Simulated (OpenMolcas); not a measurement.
# CaH (SMILES [CaH]): USOGGA11/STO-3G (RICD fitting)

Aim: the vertical ionisation energy of CaH at USOGGA11/STO-3G (RICD fitting), from 2 runs. 

The results are computed with OpenMolcas 26.06.

7 further runs of the same task are left out: 7 set aside as unsound or not needed.

## 1. The molecule

CaH: 2 atoms, total charge 0, spin state doublet. As SMILES, `[CaH]`. Geometry: a GFN2-xTB relaxation, a rough one for these elements and not checked as a minimum.

Bond lengths: Ca1–H2 2.030 Å.

## 2. Energy and forces at USOGGA11/STO-3G (RICD fitting)

test.input

```
* CaH Kohn-Sham DFT
&GATEWAY
BasisSet
Ca.STO-3G....
Ca1 0.000000 0.000000 0.000000 angstrom
End of Basis
BasisSet
H.STO-3G....
H2 0.000000 0.000000 2.029880 angstrom
End of Basis
RICD
aCD
&SEWARD
&SCF
UHF
Spin
2
KSDFT
2
1.0 GGA_X_SOGGA11
1.0 GGA_C_SOGGA11
PrOrbitals
1 2
&ALASKA
```

The run is started by

```
$ export MOLCAS_MEM=1860
$ pymolcas test.input > test.log
```

What it wrote:

```text
--- Start Module: gateway ---
[...]
--- Stop Module: gateway /rc=_RC_ALL_IS_WELL_ ---
[...]
      Basis functions           14
[...]
--- Start Module: scf ---
[...]
       Convergence after  23 Iterations
[...]
::    Total KS-DFT energy                            -671.1415977727
[...]
      Total spin, S                                     0.5002259823
[...]
      Total electronic charge=   21.000000
      Total            charge=   -0.000000
[...]
      Dipole Moment (debye):
      Origin of the operator (angstrom)=    0.0000    0.0000    0.0499
                   X=  5.3083E-15               Y=  7.1579E-16               Z= -1.2526E+00           Total=  1.2526E+00
      Quadrupole Moment (debye*angstrom):
[...]
--- Stop Module: scf /rc=_RC_ALL_IS_WELL_ ---
[...]
--- Start Module: alaska ---
[...]
 *              Molecular gradients               *
 **************************************************
  Irreducible representation: a
 ------------------------------------------------------------------------------------------
                              X                       Y                       Z
 ------------------------------------------------------------------------------------------
  CA1              -6.04005800843809E-18   -1.29154861803607E-17    1.29688361371674E-02
  H2                7.34110061542070E-18    1.20481244423723E-17   -1.29688361371665E-02
 ------------------------------------------------------------------------------------------
--- Stop Module: alaska /rc=_RC_ALL_IS_WELL_ ---
[...]
```

Wall time 3.6 s (1 thread of Arm Neoverse V1, shared host).

## 3. The singlet cation at the same level

test.inp

```
* CaH Kohn-Sham DFT
&GATEWAY
BasisSet
Ca.STO-3G....
Ca1 0.000000 0.000000 0.000000 angstrom
End of Basis
BasisSet
H.STO-3G....
H2 0.000000 0.000000 2.029880 angstrom
End of Basis
RICD
aCD
&SEWARD
&SCF
Charge
1
KSDFT
2
1.0 GGA_X_SOGGA11
1.0 GGA_C_SOGGA11
PrOrbitals
1 2
&ALASKA
```

The run is started by

```
$ export MOLCAS_MEM=1860
$ pymolcas test.inp > test.log
```

What it wrote:

```text
--- Start Module: gateway ---
[...]
--- Stop Module: gateway /rc=_RC_ALL_IS_WELL_ ---
[...]
      Basis functions           14
[...]
--- Start Module: scf ---
[...]
       Convergence after  38 Iterations
[...]
::    Total KS-DFT energy                            -670.9838604640
[...]
      Total spin, S                                     0.0000000000
[...]
      Total electronic charge=   20.000000
      Total            charge=    1.000000
[...]
      Dipole Moment (debye):
      Origin of the operator (angstrom)=    0.0000    0.0000    0.0499
                   X=  5.8088E-15               Y= -3.2318E-15               Z= -3.6156E+00           Total=  3.6156E+00
      Center of Charge (angstrom)
[...]
--- Stop Module: scf /rc=_RC_ALL_IS_WELL_ ---
[...]
--- Start Module: alaska ---
[...]
 *              Molecular gradients               *
 **************************************************
  Irreducible representation: a
 ------------------------------------------------------------------------------------------
                              X                       Y                       Z
 ------------------------------------------------------------------------------------------
  CA1              -5.59506721803565E-17    7.55179851349657E-17    4.80784180587834E-03
  H2                5.85527573943219E-17   -7.46506233969773E-17   -4.80784180587968E-03
 ------------------------------------------------------------------------------------------
--- Stop Module: alaska /rc=_RC_ALL_IS_WELL_ ---
[...]
```

Run time: 3.9 s. Hardware: 1 thread of Arm Neoverse V1, shared host.

## 4. Results

At USOGGA11/STO-3G (RICD fitting):

```
                                          quantity          value
                         doublet CaH: total energy  -671.14160 Eh
                        doublet CaH: dipole moment         1.25 D
   doublet CaH: HOMO energy (highest over α and β)       -1.38 eV
                                 doublet CaH: ⟨S²⟩          0.750
             doublet CaH: largest force on an atom     0.667 eV/Å
                      singlet cation: total energy  -670.98386 Eh
                       singlet cation: HOMO energy      -10.32 eV
                       singlet cation: LUMO energy       -8.59 eV
                     singlet cation: HOMO–LUMO gap        1.73 eV
          singlet cation: largest force on an atom     0.247 eV/Å
vertical ionisation energy (to the singlet cation)       4.292 eV
```

In words: The vertical ionisation energy comes to 4.29 eV (414 kJ/mol). The largest force (doublet CaH) is 0.67 eV/Å: the shape isn't a stationary point for this species at this level. Only the singlet of the ionised species was computed; a triplet could lie lower. In a minimal basis such a difference can be off by several eV, whatever the method.
